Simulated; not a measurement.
# Ba started on a Li site in antifluorite Li2O, 96 atoms, charge 0

Aim: let the atoms about the defect relax, then find its formation energy, its levels in the gap and its spin by PBEsol, HSE06 and r²SCAN.

All numbers are computed with an electronic-structure code (PAW, plane waves).

### Step 1. The starting cell

96 atoms (63 Li, 1 Ba, 32 O); a = 9.160 Å, b = 9.160 Å, c = 9.160 Å, α = 90.00°, β = 90.00°, γ = 90.00°. All atoms were shaken off their sites by about 0.02 Å along each axis. Defect site 1: (0.375, 0.625, 0.625). Starting moments add up to 1 μB.

Steps to follow: (2) PBEsol relaxation at the single k point (¼, ¼, ¼), on 1 × NVIDIA GB200 with 8 threads of Arm Neoverse-V2; (3) HSE06 single point at the single k point (¼, ¼, ¼), on 1 × NVIDIA GB200 with 8 threads of Arm Neoverse-V2; (4) r²SCAN single point at the single k point (¼, ¼, ¼), on 1 × NVIDIA GB200 with 8 threads of Arm Neoverse-V2.

### Step 2. PBEsol relaxation in the fixed cell

Contents of in.yaml:

```yaml
crystal:
  lattice:
    - [9.159774, 0.000000, 0.000000]
    - [0.000000, 9.159774, 0.000000]
    - [0.000000, 0.000000, 9.159774]
  atoms:
    - { symbol: Li, position: [0.375151, 0.123795, 0.123115] }
    - { symbol: Li, position: [0.375853, 0.122823, 0.631655] }
    - { symbol: Li, position: [0.374032, 0.626623, 0.122187] }
    - { symbol: Li, position: [0.873939, 0.124105, 0.122796] }
    - { symbol: Li, position: [0.873427, 0.125122, 0.621152] }
    - { symbol: Li, position: [0.875455, 0.624220, 0.123985] }
    - { symbol: Li, position: [0.876774, 0.621337, 0.623191] }
    - { symbol: Li, position: [0.124233, 0.375804, 0.124542] }
    - { symbol: Li, position: [0.126763, 0.374250, 0.625787] }
    - { symbol: Li, position: [0.128774, 0.879395, 0.122966] }
    - { symbol: Li, position: [0.127467, 0.872708, 0.626744] }
    - { symbol: Li, position: [0.621996, 0.374484, 0.122254] }
    - { symbol: Li, position: [0.629466, 0.370132, 0.625795] }
    - { symbol: Li, position: [0.622588, 0.871935, 0.125875] }
    - { symbol: Li, position: [0.627876, 0.878637, 0.623952] }
    - { symbol: Li, position: [0.127698, 0.126437, 0.375248] }
    - { symbol: Li, position: [0.126483, 0.125344, 0.875800] }
    - { symbol: Li, position: [0.125418, 0.630095, 0.374573] }
    - { symbol: Li, position: [0.125139, 0.623215, 0.873000] }
    - { symbol: Li, position: [0.624798, 0.124605, 0.373887] }
    - { symbol: Li, position: [0.624042, 0.124884, 0.872960] }
    - { symbol: Li, position: [0.625603, 0.618806, 0.374706] }
    - { symbol: Li, position: [0.624147, 0.620999, 0.875313] }
    - { symbol: Li, position: [0.124665, 0.125492, 0.125430] }
    - { symbol: Li, position: [0.118804, 0.123222, 0.628424] }
    - { symbol: Li, position: [0.123895, 0.628684, 0.127806] }
    - { symbol: Li, position: [0.123770, 0.628246, 0.623998], spin: 0.091 }
    - { symbol: Li, position: [0.625577, 0.127699, 0.122861] }
    - { symbol: Li, position: [0.626674, 0.125562, 0.625482] }
    - { symbol: Li, position: [0.622594, 0.625322, 0.123112] }
    - { symbol: Li, position: [0.626112, 0.623460, 0.627050], spin: 0.091 }
    - { symbol: Li, position: [0.373172, 0.376112, 0.373080] }
    - { symbol: Li, position: [0.375580, 0.373016, 0.873108] }
    - { symbol: Li, position: [0.378489, 0.876034, 0.374136] }
    - { symbol: Li, position: [0.372637, 0.874177, 0.873844] }
    - { symbol: Li, position: [0.875404, 0.375742, 0.374404] }
    - { symbol: Li, position: [0.876072, 0.378430, 0.874759] }
    - { symbol: Li, position: [0.873159, 0.874229, 0.376545] }
    - { symbol: Li, position: [0.875493, 0.874754, 0.875830] }
    - { symbol: Li, position: [0.372350, 0.375303, 0.123662] }
    - { symbol: Li, position: [0.375443, 0.371862, 0.622189], spin: 0.091 }
    - { symbol: Li, position: [0.376079, 0.873503, 0.127919] }
    - { symbol: Li, position: [0.377329, 0.876412, 0.624294], spin: 0.091 }
    - { symbol: Li, position: [0.877131, 0.374493, 0.125652] }
    - { symbol: Li, position: [0.872778, 0.373645, 0.624843] }
    - { symbol: Li, position: [0.874420, 0.875220, 0.124115] }
    - { symbol: Li, position: [0.876689, 0.876058, 0.621009] }
    - { symbol: Li, position: [0.371329, 0.125502, 0.375623] }
    - { symbol: Li, position: [0.375418, 0.122557, 0.873596] }
    - { symbol: Li, position: [0.374609, 0.623640, 0.369789], spin: 0.091 }
    - { symbol: Li, position: [0.375535, 0.625925, 0.873278], spin: 0.091 }
    - { symbol: Li, position: [0.875442, 0.129189, 0.374682] }
    - { symbol: Li, position: [0.874080, 0.124896, 0.874606] }
    - { symbol: Li, position: [0.875281, 0.624754, 0.376501] }
    - { symbol: Li, position: [0.875147, 0.624287, 0.875582] }
    - { symbol: Li, position: [0.123610, 0.373227, 0.371613] }
    - { symbol: Li, position: [0.126101, 0.374200, 0.877674] }
    - { symbol: Li, position: [0.125745, 0.877463, 0.376347] }
    - { symbol: Li, position: [0.126815, 0.877508, 0.872464] }
    - { symbol: Li, position: [0.629557, 0.376146, 0.375729] }
    - { symbol: Li, position: [0.625689, 0.374065, 0.874686] }
    - { symbol: Li, position: [0.623831, 0.875353, 0.378447] }
    - { symbol: Li, position: [0.624538, 0.871971, 0.878861] }
    - { symbol: Ba, position: [0.375996, 0.625407, 0.623797], spin: 0.091 }
    - { symbol: O, position: [0.997300, 0.999826, 0.002753] }
    - { symbol: O, position: [0.998663, 0.997908, 0.499185] }
    - { symbol: O, position: [0.996220, 0.500041, 0.998079] }
    - { symbol: O, position: [0.004034, 0.496722, 0.501627] }
    - { symbol: O, position: [0.500658, 0.996425, 0.001050] }
    - { symbol: O, position: [0.497714, 0.000518, 0.500239] }
    - { symbol: O, position: [0.499147, 0.498212, 0.003888] }
    - { symbol: O, position: [0.500666, 0.499609, 0.498255], spin: 0.091 }
    - { symbol: O, position: [0.250756, 0.253833, 0.999845] }
    - { symbol: O, position: [0.250388, 0.249258, 0.499114] }
    - { symbol: O, position: [0.252616, 0.746200, 0.998523] }
    - { symbol: O, position: [0.250650, 0.747383, 0.499457], spin: 0.091 }
    - { symbol: O, position: [0.752464, 0.252755, 0.002503] }
    - { symbol: O, position: [0.748046, 0.251145, 0.503523] }
    - { symbol: O, position: [0.749398, 0.745787, 0.998007] }
    - { symbol: O, position: [0.750381, 0.751968, 0.499000] }
    - { symbol: O, position: [0.251277, 0.000214, 0.249237] }
    - { symbol: O, position: [0.253180, 0.998831, 0.751266] }
    - { symbol: O, position: [0.249312, 0.498063, 0.246556] }
    - { symbol: O, position: [0.248915, 0.498199, 0.750456], spin: 0.091 }
    - { symbol: O, position: [0.753232, 0.999231, 0.246258] }
    - { symbol: O, position: [0.749115, 0.004343, 0.750934] }
    - { symbol: O, position: [0.747418, 0.504443, 0.247300] }
    - { symbol: O, position: [0.753983, 0.504282, 0.746932] }
    - { symbol: O, position: [0.000096, 0.252534, 0.250995] }
    - { symbol: O, position: [0.999197, 0.252733, 0.750291] }
    - { symbol: O, position: [0.000840, 0.754842, 0.252634] }
    - { symbol: O, position: [0.001334, 0.748051, 0.750717] }
    - { symbol: O, position: [0.497991, 0.249650, 0.250747] }
    - { symbol: O, position: [0.504856, 0.248785, 0.749198] }
    - { symbol: O, position: [0.500083, 0.746186, 0.250750] }
    - { symbol: O, position: [0.502479, 0.752229, 0.752879], spin: 0.091 }
  symmetry: { detect: false }
kpoints:
  mp_grid: { grid: [1, 1, 1], shift: [0.25, 0.25, 0.25] }
hamiltonian:
  xc: pbesol
magnetization:
  spin_polarized: true
scf:
  occupations: { method: fermi_dirac, width: 0.01 }
relax:
  f_tol: 0.03
  max_steps: 80
  escape_saddle: false
  adjacent_minimum: "off"
output:
  forces: true
  eigenvalues: true
  populations: true
```

Started as:

```
dft run in.yaml --threads 8 --pin off --max-ram 118750MiB --runs-dir r --events-out ev --progress --plain --backend cuda --devices 0, --max-vram 170GiB
```

After this run come: HSE06 on the final geometry; r²SCAN single point.

What does the calculation give? Wanted: for each run, formation energy; host gap; top filled to lowest empty; moment.

**Answer**, as computed:

| level | time | formation energy (eV) | host gap (eV) | top filled to lowest empty (eV) | moment (μB) |
| --- | --- | --- | --- | --- | --- |
| PBEsol, relaxation | 16 s (GPU) | 6.59 | 4.87 | 0.69 | 1.00 |
| HSE06 | 23 s (GPU) | 7.17 | 6.65 | 1.56 | 1.00 |
| r²SCAN | 4.8 s (GPU) | 7.17 | 5.75 | 1.13 | 1.00 |

```
     quantity                              value
   relaxation  17 recorded steps, 6.54 eV gained
largest shift                      1.01 Å (Li51)
```

**Reading.** The relaxation lowers the energy by 6.54 eV; the largest shift is 1.01 Å (Li51). The formation energy goes from 6.59 eV (PBEsol) to 7.17 eV (HSE06). The reservoirs are the elements' reference phases; where the defect changes the composition, the value depends on that choice. r²SCAN puts 5 localised levels over 0.1 eV inside the gap, at 0.31 (filled), 0.33 (filled), 0.46 (filled), 0.48 (filled) eV (the lowest four), the tightest of them shared by about 5 atoms. Exact exchange costs time: HSE06 ran about 4.9 times as long as r²SCAN on the same kind of device. The one k point lies off Γ, so the host's band edges aren't sampled; a defect level near or above the conduction edge can stay filled here though it would empty into the band on a fuller mesh. The host's edges were read at Γ, so band-like levels at this k point need not coincide with them. Finite-cell errors of some tenths of an eV remain in such numbers.
